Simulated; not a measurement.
# SrGaSnH: a trial structure relaxed, part 3 of 4

Aim: relax SrGaSnH from this start, LaCuSO type (P4/nmm, No. 129), and see where it ends.

DFT PBE, scalar-relativistic, plane waves, PAW. The steps go on from the part before.

### 4 The relaxation

The input, input.yaml:

```yaml
crystal:
  lattice:
    - [4.4751406756, 0.0, 0.0]
    - [0.0, 4.4751406756, 0.0]
    - [0.0, 0.0, 8.9010186018]
  atoms:
    - { symbol: Sr, position: [0.5, 0.0, 0.1303013845] }
    - { symbol: Sr, position: [0.0, 0.5, 0.8696986155] }
    - { symbol: Ga, position: [0.5, 0.5, 0.5] }
    - { symbol: Ga, position: [0.0, 0.0, 0.5] }
    - { symbol: Sn, position: [0.5, 0.0, 0.6941279196] }
    - { symbol: Sn, position: [0.0, 0.5, 0.3058720804] }
    - { symbol: H, position: [0.5, 0.5, 0.0] }
    - { symbol: H, position: [0.0, 0.0, 0.0] }
basis:
  ecutwfc: 420
kpoints:
  mp_grid: { grid: [8, 8, 4] }
hamiltonian:
  xc: pbe
scf:
  occupations: { method: gaussian, width: 0.1 }
output:
  forces: true
  stress: true
  eigenvalues: true
relax:
  adjacent_minimum: "off"
  f_tol: 0.01
  max_steps: 80
  cell: { stress_tol: 0.05 }
```

Command:

```console
> dft run input.yaml --threads 1 --pin off --max-ram 2560MiB --backend cpu --events-out ev --progress --plain --runs-dir out
```

The log of the run:

```text
Warning: RAYON_NUM_THREADS=1 ignored (pool sized by the plan → 1); use --threads N
Engine: dft, aarch64-unknown-linux-gnu
Pseudopotentials: kind: paw
Pseudopotential: Sr, paw, valence charge 10, recommended cutoff 420 eV (normal), Sr.paw
Pseudopotential: Ga, paw, valence charge 13, recommended cutoff 420 eV (normal), Ga.paw
Pseudopotential: Sn, paw, valence charge 14, recommended cutoff 420 eV (normal), Sn.paw
Pseudopotential: H, paw, valence charge 1, recommended cutoff 420 eV (normal), H.paw
Functional definition: PBE
  parameter kappa = 0.804
  parameter beta = 0.06672455060314922
  exchange = pbe_x(kappa = kappa, mu = beta*pi^2/3)
  correlation = pbe_c(beta = beta)
Crystal: 8 atoms, lattice volume = 178.260 Å³
Basis set: ecut = 420 eV, 3493 PW (Γ), exchange–correlation on 60×60×120 points (8 copies of the dense FFT grid, shifted against one another)
Bands: 46, of which v1, the nominal top of the filled ones, is band 38 counted from 1 (37 counted from 0)
Symmetry: 16 space group operations
Space group: P4/nmm (ITA 129), of the structure as read, at distance tolerance 5.6e-5 Å
k-points: 45 of 256
Non-local potential: Sr, projectors of the file, l = 0: 3, l = 1: 2, l = 2: 2
Non-local potential: Ga, projectors of the file, l = 0: 2, l = 1: 2, l = 2: 3, l = 3: 1
Non-local potential: Sn, projectors of the file, l = 0: 2, l = 1: 2, l = 2: 2, l = 3: 2
Non-local potential: H, projectors of the file, l = 0: 2, l = 1: 1
PAW form: soft (Blöchl's): semilocal exchange-correlation on the pseudo side does not see the compensation charge
PAW one-centre angular grid: Sr, 110 points (default); XC on 64 Gauss nodes
PAW one-centre angular grid: Ga, 590 points (default); XC on 64 Gauss nodes
PAW one-centre angular grid: Sn, 590 points (default); XC on 64 Gauss nodes
PAW one-centre angular grid: H, 110 points (default); XC on 64 Gauss nodes
Initial density: superposition of atomic densities (neutral atoms: chi_scale 0, normalization atom), corrected by the library's trained network
Initial wavefunctions: pseudopotential atomic-orbital guess
Functional: x = pbe(κ = 0.804, μ = 0.2195149727645171), c = pbe(β = 0.06672455060314922)
SCF iter   1: F=—  HF=-26737.907270 eV  |F-HF|=—  |Δ(HF+E_count)|=         —  Δρ=1.93e-3  dr2=1.91e-2  ethr=1.77e-3  ⟨swp⟩=10.4  Hψ=10717  notcnv=0
preconditioner: auto → Resta (q_TF=auto, 2.367 Å⁻¹)  ε∞=3.1  [insulator: Δε(μ)=0.114 eV  Ē_g=16.482 eV  σ=0.100 eV  W_gap=0.55  n_scr=38 (ndim 8)  ℏωp=23.6 eV  f_vac=0.000  D(μ)=0.74/eV (n_scr^D=2)  ε∞_Penn≈3.1]
SCF iter   2: F=—  HF=-26737.904573 eV  |F-HF|=—  |Δ(HF+E_count)|=   2.70e-3  Δρ=9.68e-4  dr2=2.57e-3  ethr=2.51e-5  ⟨swp⟩=2.2  Hψ=3673  notcnv=0
SCF iter   3: F=—  HF=-26737.904641 eV  |F-HF|=—  |Δ(HF+E_count)|=   6.81e-5  Δρ=3.95e-4  dr2=3.38e-4  ethr=3.39e-6  ⟨swp⟩=3.0  Hψ=3604  notcnv=0
SCF iter   4: F=—  HF=-26737.904708 eV  |F-HF|=—  |Δ(HF+E_count)|=   6.73e-5  Δρ=1.69e-4  dr2=3.88e-5  ethr=4.45e-7  ⟨swp⟩=2.0  Hψ=2845  notcnv=0
SCF iter   5: F=—  HF=-26737.904704 eV  |F-HF|=—  |Δ(HF+E_count)|=   4.60e-6  Δρ=5.22e-5  dr2=4.58e-6  ethr=5.10e-8  ⟨swp⟩=2.0  Hψ=2845  notcnv=0
SCF iter   6: F=—  HF=-26737.904704 eV  |F-HF|=—  |Δ(HF+E_count)|=   6.91e-7  Δρ=2.09e-5  dr2=6.19e-7  ethr=6.03e-9  ⟨swp⟩=2.0  Hψ=2845  notcnv=0
SCF iter   7: F=-26737.904705 eV  HF=-26737.904705 eV  |F-HF|=7.77e-9  |Δ(HF+E_count)|=   5.11e-7  Δρ=3.26e-6  dr2=1.84e-8  ethr=1.32e-10  ⟨swp⟩=12.5  Hψ=10632  notcnv=0
the search or the solves at the SCF's close seem to have found levels that the self-consistency loop had missed (the run counts 1). By its estimate they hold under 1e-12 electrons; where the run keeps them, the occupations were computed again with them
SCF 1 converged in 7 iterations: F = -26737.904705 eV  dr2 = 1.84e-8
relax step   1: F+E_penalty+E_count = -26737.90470494 eV  Δ(F+E_penalty+E_count) = +0.000e0 eV  max|allowed force component| = 2.681e-2 eV/Å  Δτ_max = 0.0000 Å  P = +0.055 GPa  Ω = 178.260 Å³  (7 SCF iters, dr2 threshold 1.00e-7 eV, accepted)
Crystal: 8 atoms, lattice volume = 178.524 Å³
Initial density: handed on by an earlier stage of this run
Initial wavefunctions: those handed on with the density
iter 1 solved again at ethr=5.08e-6 eV; its pass at ethr=3.10e-3 eV (dr2=3.86e-3 eV) is discarded
SCF iter   1: F=—  HF=-26737.905111 eV  |F-HF|=—  |Δ(HF+E_count)|=         —  Δρ=1.15e-3  dr2=4.70e-3  ethr=5.08e-6  ⟨swp⟩=3.0  Hψ=10686  notcnv=0
preconditioner: auto → Resta (q_TF=auto, 2.366 Å⁻¹)  ε∞=3.0  [insulator: Δε(μ)=0.144 eV  Ē_g=16.527 eV  σ=0.100 eV  W_gap=0.69  n_scr=38 (ndim 8)  ℏωp=23.6 eV  f_vac=0.000  D(μ)=0.46/eV (n_scr^D=0)  ε∞_Penn≈3.0]
SCF iter   2: F=—  HF=-26737.904072 eV  |F-HF|=—  |Δ(HF+E_count)|=   1.04e-3  Δρ=5.30e-4  dr2=6.16e-4  ethr=5.08e-6  ⟨swp⟩=2.0  Hψ=3206  notcnv=0
SCF iter   3: F=—  HF=-26737.903925 eV  |F-HF|=—  |Δ(HF+E_count)|=   1.47e-4  Δρ=1.53e-4  dr2=4.15e-5  ethr=8.11e-7  ⟨swp⟩=2.0  Hψ=3235  notcnv=0
SCF iter   4: F=—  HF=-26737.903923 eV  |F-HF|=—  |Δ(HF+E_count)|=   2.31e-6  Δρ=4.73e-5  dr2=3.21e-6  ethr=5.46e-8  ⟨swp⟩=2.0  Hψ=3130  notcnv=0
SCF iter   5: F=—  HF=-26737.903923 eV  |F-HF|=—  |Δ(HF+E_count)|=   2.31e-7  Δρ=1.92e-5  dr2=4.50e-7  ethr=4.22e-9  ⟨swp⟩=2.0  Hψ=3219  notcnv=0
SCF iter   6: F=-26737.903923 eV  HF=-26737.903923 eV  |F-HF|=3.30e-8  |Δ(HF+E_count)|=   2.28e-8  Δρ=6.07e-6  dr2=4.72e-8  ethr=7.69e-11  ⟨swp⟩=6.8  Hψ=11052  notcnv=0
SCF 2 converged in 6 iterations: F = -26737.903923 eV  dr2 = 4.72e-8
relax step   2: F+E_penalty+E_count = -26737.90392277 eV  Δ(F+E_penalty+E_count) = +7.822e-4 eV  max|allowed force component| = 7.240e-2 eV/Å  Δτ_max = 0.0275 Å  P = -0.059 GPa  Ω = 178.524 Å³  energy of the carried Pulay correction = -6.580e-5 eV  (6 SCF iters, dr2 threshold 5.84e-8 eV, rejected (line search))
Crystal: 8 atoms, lattice volume = 178.402 Å³
iter 1 solved again at ethr=2.89e-6 eV; its pass at ethr=3.10e-3 eV (dr2=2.20e-3 eV) is discarded
SCF iter   1: F=—  HF=-26737.906447 eV  |F-HF|=—  |Δ(HF+E_count)|=         —  Δρ=8.62e-4  dr2=2.99e-3  ethr=2.89e-6  ⟨swp⟩=3.0  Hψ=11019  notcnv=0
preconditioner: auto → Resta (q_TF=auto, 2.367 Å⁻¹)  ε∞=3.0  [insulator: Δε(μ)=0.163 eV  Ē_g=16.510 eV  σ=0.100 eV  W_gap=0.73  n_scr=38 (ndim 8)  ℏωp=23.6 eV  f_vac=0.000  D(μ)=0.48/eV (n_scr^D=0)  ε∞_Penn≈3.0]
SCF iter   2: F=—  HF=-26737.905782 eV  |F-HF|=—  |Δ(HF+E_count)|=   6.65e-4  Δρ=3.99e-4  dr2=3.80e-4  ethr=2.89e-6  ⟨swp⟩=2.0  Hψ=3207  notcnv=0
SCF iter   3: F=—  HF=-26737.905681 eV  |F-HF|=—  |Δ(HF+E_count)|=   1.01e-4  Δρ=1.20e-4  dr2=2.86e-5  ethr=5.00e-7  ⟨swp⟩=2.0  Hψ=3237  notcnv=0
SCF iter   4: F=—  HF=-26737.905677 eV  |F-HF|=—  |Δ(HF+E_count)|=   3.59e-6  Δρ=3.63e-5  dr2=1.92e-6  ethr=3.77e-8  ⟨swp⟩=2.0  Hψ=3169  notcnv=0
SCF iter   5: F=—  HF=-26737.905671 eV  |F-HF|=—  |Δ(HF+E_count)|=   5.83e-6  Δρ=1.43e-5  dr2=2.51e-7  ethr=2.53e-9  ⟨swp⟩=2.0  Hψ=3045  notcnv=0
SCF iter   6: F=—  HF=-26737.905671 eV  |F-HF|=—  |Δ(HF+E_count)|=   2.62e-8  Δρ=4.62e-6  dr2=2.60e-8  ethr=3.31e-10  ⟨swp⟩=2.0  Hψ=2938  notcnv=0
SCF iter   7: F=—  HF=-26737.905671 eV  |F-HF|=—  |Δ(HF+E_count)|=   2.19e-8  Δρ=7.75e-7  dr2=9.69e-10  ethr=3.42e-11  ⟨swp⟩=2.0  Hψ=3234  notcnv=0
SCF iter   8: F=-26737.905671 eV  HF=-26737.905671 eV  |F-HF|=3.64e-11  |Δ(HF+E_count)|=  8.37e-10  Δρ=1.54e-7  dr2=3.72e-11  ethr=1.00e-12  ⟨swp⟩=5.2  Hψ=11896  notcnv=0
SCF 3 converged in 8 iterations: F = -26737.905671 eV  dr2 = 3.72e-11
relax step   3: F+E_penalty+E_count = -26737.90567147 eV  Δ(F+E_penalty+E_count) = -9.665e-4 eV  max|allowed force component| = 9.803e-3 eV/Å  Δτ_max = 0.0060 Å  P = -0.020 GPa  Ω = 178.402 Å³  energy of the carried Pulay correction = -3.554e-5 eV  (8 SCF iters, accepted)
Crystal: 8 atoms, lattice volume = 177.778 Å³
Basis set: ecut = 420 eV, 3469 PW (Γ), exchange–correlation on 60×60×120 points (8 copies of the dense FFT grid, shifted against one another)
iter 1 solved again at ethr=6.74e-7 eV; its pass at ethr=3.10e-3 eV (dr2=5.12e-4 eV) is discarded
SCF iter   1: F=—  HF=-26737.906198 eV  |F-HF|=—  |Δ(HF+E_count)|=         —  Δρ=4.29e-4  dr2=4.71e-4  ethr=6.74e-7  ⟨swp⟩=3.1  Hψ=11218  notcnv=0
preconditioner: auto → Resta (q_TF=auto, 2.368 Å⁻¹)  ε∞=3.0  [insulator: Δε(μ)=0.162 eV  Ē_g=16.515 eV  σ=0.100 eV  W_gap=0.74  n_scr=38 (ndim 8)  ℏωp=23.6 eV  f_vac=0.000  D(μ)=0.43/eV (n_scr^D=0)  ε∞_Penn≈3.0]
SCF iter   2: F=—  HF=-26737.906076 eV  |F-HF|=—  |Δ(HF+E_count)|=   1.23e-4  Δρ=2.23e-4  dr2=1.00e-4  ethr=6.20e-7  ⟨swp⟩=2.2  Hψ=2519  notcnv=0
SCF iter   3: F=—  HF=-26737.906053 eV  |F-HF|=—  |Δ(HF+E_count)|=   2.27e-5  Δρ=6.37e-5  dr2=7.50e-6  ethr=1.32e-7  ⟨swp⟩=2.0  Hψ=3223  notcnv=0
SCF iter   4: F=—  HF=-26737.906040 eV  |F-HF|=—  |Δ(HF+E_count)|=   1.24e-5  Δρ=2.22e-5  dr2=6.29e-7  ethr=9.87e-9  ⟨swp⟩=2.0  Hψ=3003  notcnv=0
SCF iter   5: F=—  HF=-26737.906041 eV  |F-HF|=—  |Δ(HF+E_count)|=   2.50e-7  Δρ=6.65e-6  dr2=6.94e-8  ethr=8.28e-10  ⟨swp⟩=2.3  Hψ=3371  notcnv=0
SCF iter   6: F=-26737.906041 eV  HF=-26737.906041 eV  |F-HF|=1.46e-9  |Δ(HF+E_count)|=   3.75e-8  Δρ=1.40e-6  dr2=4.31e-9  ethr=2.28e-11  ⟨swp⟩=7.6  Hψ=9361  notcnv=0
SCF 4 converged in 6 iterations: F = -26737.906041 eV  dr2 = 4.31e-9
relax step   4: F+E_penalty+E_count = -26737.90604078 eV  Δ(F+E_penalty+E_count) = -3.693e-4 eV  max|allowed force component| = 1.833e-2 eV/Å  Δτ_max = 0.0074 Å  P = +0.023 GPa  Ω = 177.778 Å³  energy of the carried Pulay correction = +1.204e-4 eV  (6 SCF iters, dr2 threshold 1.73e-8 eV, accepted)
Crystal: 8 atoms, lattice volume = 177.940 Å³
iter 1 solved again at ethr=1.28e-7 eV; its pass at ethr=3.10e-3 eV (dr2=9.72e-5 eV) is discarded
SCF iter   1: F=—  HF=-26737.906151 eV  |F-HF|=—  |Δ(HF+E_count)|=         —  Δρ=1.83e-4  dr2=1.34e-4  ethr=1.28e-7  ⟨swp⟩=3.3  Hψ=10187  notcnv=0
preconditioner: auto → Resta (q_TF=auto, 2.368 Å⁻¹)  ε∞=3.0  [insulator: Δε(μ)=0.167 eV  Ē_g=16.521 eV  σ=0.100 eV  W_gap=0.75  n_scr=38 (ndim 8)  ℏωp=23.6 eV  f_vac=0.000  D(μ)=0.42/eV (n_scr^D=0)  ε∞_Penn≈3.0]
SCF iter   2: F=—  HF=-26737.906123 eV  |F-HF|=—  |Δ(HF+E_count)|=   2.81e-5  Δρ=9.05e-5  dr2=2.20e-5  ethr=1.28e-7  ⟨swp⟩=2.0  Hψ=3229  notcnv=0
SCF iter   3: F=—  HF=-26737.906106 eV  |F-HF|=—  |Δ(HF+E_count)|=   1.69e-5  Δρ=2.48e-5  dr2=1.75e-6  ethr=2.90e-8  ⟨swp⟩=2.0  Hψ=3235  notcnv=0
SCF iter   4: F=—  HF=-26737.906109 eV  |F-HF|=—  |Δ(HF+E_count)|=   3.11e-6  Δρ=6.57e-6  dr2=7.81e-8  ethr=2.30e-9  ⟨swp⟩=2.1  Hψ=3266  notcnv=0
SCF iter   5: F=-26737.906109 eV  HF=-26737.906109 eV  |F-HF|=2.45e-8  |Δ(HF+E_count)|=   2.22e-8  Δρ=3.35e-6  dr2=1.52e-8  ethr=2.76e-11  ⟨swp⟩=8.1  Hψ=9783  notcnv=0
SCF 5 converged in 5 iterations: F = -26737.906109 eV  dr2 = 1.52e-8
relax step   5: F+E_penalty+E_count = -26737.90610913 eV  Δ(F+E_penalty+E_count) = -6.834e-5 eV  max|allowed force component| = 4.520e-3 eV/Å  Δτ_max = 0.0049 Å  P = -0.009 GPa  Ω = 177.940 Å³  energy of the carried Pulay correction = +7.989e-5 eV  (5 SCF iters, dr2 threshold 2.10e-8 eV, accepted)
Basis set: ecut = 420 eV, 3469 PW (Γ), exchange–correlation on 64×64×120 points (8 copies of the dense FFT grid, shifted against one another)
Initial wavefunctions: pseudopotential atomic-orbital guess (no wavefunctions were taken with the density)
iter 1 solved again at ethr=9.14e-7 eV; its pass at ethr=3.10e-3 eV (dr2=6.95e-4 eV) is discarded
SCF iter   1: F=—  HF=-26737.905888 eV  |F-HF|=—  |Δ(HF+E_count)|=         —  Δρ=8.81e-5  dr2=3.30e-7  ethr=9.14e-7  ⟨swp⟩=3.1  Hψ=16003  notcnv=0
eigensolver tolerance schedule: the retry pair's looser diagonalisation over-reported the residual by 2103.09 of it (diagonalisation noise at 1.64 of the residual, at the tolerance the schedule requests for it); recorded, not acted on — ethr = c·dr2/N_el stays at c = 1.0e-1
preconditioner: auto → Resta (q_TF=auto, 2.368 Å⁻¹)  ε∞=3.0  [insulator: Δε(μ)=0.166 eV  Ē_g=16.520 eV  σ=0.100 eV  W_gap=0.75  n_scr=38 (ndim 8)  ℏωp=23.6 eV  f_vac=0.000  D(μ)=0.42/eV (n_scr^D=0)  ε∞_Penn≈3.0]
SCF iter   2: F=—  HF=-26737.905985 eV  |F-HF|=—  |Δ(HF+E_count)|=   9.71e-5  Δρ=4.45e-5  dr2=9.07e-8  ethr=4.35e-10  ⟨swp⟩=3.4  Hψ=5493  notcnv=0
SCF iter   3: F=—  HF=-26737.906028 eV  |F-HF|=—  |Δ(HF+E_count)|=   4.31e-5  Δρ=6.62e-6  dr2=1.01e-8  ethr=1.19e-10  ⟨swp⟩=2.0  Hψ=3688  notcnv=0
SCF iter   4: F=—  HF=-26737.906029 eV  |F-HF|=—  |Δ(HF+E_count)|=   8.72e-7  Δρ=7.48e-7  dr2=9.91e-10  ethr=1.33e-11  ⟨swp⟩=2.0  Hψ=3687  notcnv=0
SCF iter   5: F=-26737.906029 eV  HF=-26737.906029 eV  |F-HF|=5.46e-11  |Δ(HF+E_count)|=  1.16e-10  Δρ=1.54e-7  dr2=3.49e-11  ethr=1.00e-12  ⟨swp⟩=7.1  Hψ=11323  notcnv=0
SCF 6 converged in 5 iterations: F = -26737.906029 eV  dr2 = 3.49e-11
relax step   6: F+E_penalty+E_count = -26737.90602906 eV  Δ(F+E_penalty+E_count) = +8.007e-5 eV  max|allowed force component| = 4.510e-3 eV/Å  Δτ_max = 0.0000 Å  P = -0.009 GPa  Ω = 177.940 Å³  stress off target by 1.58e-2 GPa  SCF on the basis re-selected at this cell (its energy is not comparable with the rows above)  (5 SCF iters)
basis re-selected at this cell: Δ(F+E_penalty+E_count) = +8.007e-5 eV, ΔP = -0.000 GPa vs the last step (what re-selecting the basis moved, of the pressure what is left beyond the Pulay correction that the steps carried, after the strain that the cell walked since its last selection, with what the two solves' SCF thresholds leave and, on support functions, any second-order correction that the steps lacked; it is no measure of the basis error at this ecutwfc). The dense FFT grid was sized anew with the basis: this SCF ran on 32×32×60 points, the steps before it on 30×30×60, so part of this shift can come from that change (see relax.cell in the input reference). This SCF's stress stands 1.58e-2 GPa from its target on what of the cell is left free (relax.cell.stress_tol is 5.00e-2 GPa) and its largest allowed force component is 4.51e-3 eV/Å (relax.f_tol is 1.00e-2 eV/Å): within both
SCF converged after 5 iterations
Free energy (F): -26737.906029 eV
Harris-Foulkes:  -26737.906029 eV  (|F-HF|=5.46e-11)
Internal energy: -26737.903928 eV  (E = F + TS)
E sigma→0 (E₀):  -26737.904978 eV
Entropy (-TS):   -0.002101 eV (-0.263 meV/atom)
Fermi energy:    8.501766 eV
--- Per-component energies (eV) ---
  E_band       = -507.123565
  E_kinetic    = 1120.745232
  E_local      = -8501.616622  (includes V_loc(G=0)·N_el)
  E_nonlocal   = 1187.077334
  E_hartree    = 3976.529081
  E_xc         = -1268.199606
  E_vxc        = -655.725828  (∫ρ·V_xc dr)
  E_paw        = -17637.542692  (= ΣΔE_a)
  E_vpaw       = -1610.659553  (= ΣTr[D̂ρ^β])
  E_aug_tail   = -0.002668  (compensation charges beyond the density's cutoff)
  E_ewald      = -5614.893986
  E_smearing   = -0.002101  (= −TS)
  E_closure    = -0.000000  (closes the sum)
  Σ components = -26737.906029   (vs F -26737.906029, Δ=0.00e0)
--- Forces (eV/Å), atoms counted from 1 ---
  atom   1  Sr    -0.00000000     0.00000000    -0.00163404
  atom   2  Sr     0.00000000     0.00000000     0.00163404
  atom   3  Ga    -0.00000000     0.00000000     0.00000000
  atom   4  Ga     0.00000000     0.00000000     0.00000000
  atom   5  Sn     0.00000000     0.00000000     0.00450952
  atom   6  Sn    -0.00000000     0.00000000    -0.00450952
  atom   7  H     -0.00000000     0.00000000     0.00000000
  atom   8  H      0.00000000     0.00000000    -0.00000000
  max |Σ_I F_I| component: 8.67e-19 eV/Å
--- Stress (GPa, compression-positive) ---
       -0.015756       0.000000       0.000000
        0.000000      -0.015756       0.000000
        0.000000       0.000000       0.004529
  P = ⅓ Tr σ = -0.0090 GPa (-0.090 kbar)
--- Band table (eV; the first three rows and the last of 45) ---
  k-point 0: bands = ["-27.0681", "-27.0381", "-12.6665", "-12.6630", "-12.6546", "-12.6518", "-12.6438", "-12.6438", "-12.6395", "-12.6395", "-12.6132", "-12.6128", "-9.2099", "-9.0956", "-9.0956", "-9.0659", "-8.9750", "-8.9750", "-6.4810", "-6.4750", "-6.3919", "-6.3919", "-6.3872", "-6.3380", "-6.3380", "-6.3321", "-6.3023", "-6.2661", "-1.6885", "0.8769", "2.9783", "5.2424", "5.7677", "6.2012", "6.3184", "6.3184", "7.3088", "8.8545", "8.8545", "9.3078", "9.6915", "11.4667", "11.4667", "11.8937", "12.2311", "12.4921"]
  k-point 1: bands = ["-27.0681", "-27.0381", "-12.6665", "-12.6630", "-12.6546", "-12.6518", "-12.6437", "-12.6437", "-12.6396", "-12.6396", "-12.6137", "-12.6123", "-9.2089", "-9.0956", "-9.0956", "-9.0670", "-8.9749", "-8.9749", "-6.4810", "-6.4750", "-6.3919", "-6.3919", "-6.3871", "-6.3380", "-6.3380", "-6.3321", "-6.3023", "-6.2661", "-1.6649", "0.7414", "3.3548", "5.3012", "5.3235", "5.6782", "6.3068", "6.3068", "8.3155", "8.9184", "8.9184", "9.3614", "9.9700", "11.4254", "11.4254", "11.6101", "11.9486", "12.2111"]
  k-point 2: bands = ["-27.0681", "-27.0381", "-12.6665", "-12.6630", "-12.6546", "-12.6518", "-12.6435", "-12.6435", "-12.6398", "-12.6398", "-12.6140", "-12.6120", "-9.2078", "-9.0956", "-9.0956", "-9.0682", "-8.9749", "-8.9749", "-6.4810", "-6.4750", "-6.3919", "-6.3919", "-6.3871", "-6.3380", "-6.3380", "-6.3321", "-6.3023", "-6.2661", "-1.6403", "0.6223", "4.1859", "4.2679", "5.4155", "5.5345", "6.2954", "6.2954", "8.9859", "8.9859", "9.3414", "9.4637", "10.4973", "10.7093", "11.1214", "11.3906", "11.3906", "11.7459"]
  k-point 44: bands = ["-27.0473", "-27.0473", "-12.6594", "-12.6594", "-12.6495", "-12.6495", "-12.6494", "-12.6494", "-12.6414", "-12.6414", "-12.6062", "-12.6062", "-9.2199", "-9.2199", "-9.1091", "-9.1091", "-9.0133", "-9.0133", "-6.4246", "-6.4246", "-6.4232", "-6.4232", "-6.3785", "-6.3785", "-6.3288", "-6.3288", "-6.3023", "-6.3023", "1.2790", "1.2790", "2.2110", "2.2110", "5.3552", "5.3552", "5.7765", "5.7765", "6.0663", "6.0663", "9.5588", "9.5588", "10.3160", "10.3160", "11.6505", "11.6505", "13.5136", "13.5136"]
--- Relaxed structure (5 steps of the walk, 4 accepted, 1 SCFs on fresh bases) ---
  F+E_penalty+E_count = -26737.90602906 eV   max|allowed force component| = 4.510e-3 eV/Å   (the final SCF, on the basis selected at the relaxed cell)
  cell:  # Å, volume = 177.9398 Å³
    - [4.490177833984425, 7.657132302494172e-35, 0.0]
    - [7.657132302494172e-35, 4.490177833984425, 0.0]
    - [0.0, 0.0, 8.825638183879576]
  atoms:
    - { symbol: Sr, position: [0.5, 4.0136288404288816e-36, 0.13121825292796377] }
    - { symbol: Sr, position: [1.4809449870640078e-35, 0.5, 0.8687817470720365] }
    - { symbol: Ga, position: [0.5, 0.5, 0.5000000000000001] }
    - { symbol: Ga, position: [-1.5702534822044412e-35, 1.3238671044346577e-36, 0.5000000000000001] }
    - { symbol: Sn, position: [0.5, -1.7021148485588465e-36, 0.6947855581789363] }
    - { symbol: Sn, position: [-1.09113967298047e-35, 0.5, 0.30521444182106394] }
    - { symbol: H, position: [0.5, 0.5, -1.5225816013156344e-21] }
    - { symbol: H, position: [9.766146615650907e-36, 1.3238671044346577e-36, -1.5225816013156235e-21] }
```

It took 3.1 min on 1 thread of Arm Neoverse V1, shared host; peak memory 0.59 GiB.

The steps of the relaxation:

```
step  energy from step 1 (eV/cell)  largest force component (eV/Å)  pressure (GPa)  volume (Å³)
   1                        0.0000                          0.0268            0.06       178.26
   2                        0.0008                          0.0724           -0.06       178.52
   3                       -0.0010                          0.0098           -0.02       178.40
   4                       -0.0013                          0.0183            0.02       177.78
   5                       -0.0014                          0.0045           -0.01       177.94
   6                       -0.0013                          0.0045           -0.01       177.94
```

Step 1 is the start. Step 6 repeats the geometry before it on a plane-wave basis chosen anew for that cell, so its energy need not be comparable with the rows above. Step 2 was tried and not accepted.

|  | before | after | change |
| --- | --- | --- | --- |
| a (Å) | 4.475 | 4.490 | +0.3 % |
| b (Å) | 4.475 | 4.490 | +0.3 % |
| c (Å) | 8.901 | 8.826 | -0.8 % |
| volume (Å³/atom) | 22.28 | 22.24 | -0.2 % |
| shortest distance (Å) | 2.520 | 2.526 | +0.2 % |
| space group (0.01 Å) | P4/nmm | P4/nmm | same |

Forces and stress were held to the start's 16 operations: a distortion of lower symmetry was not tested.

(Part 3 of 4 ends here.)
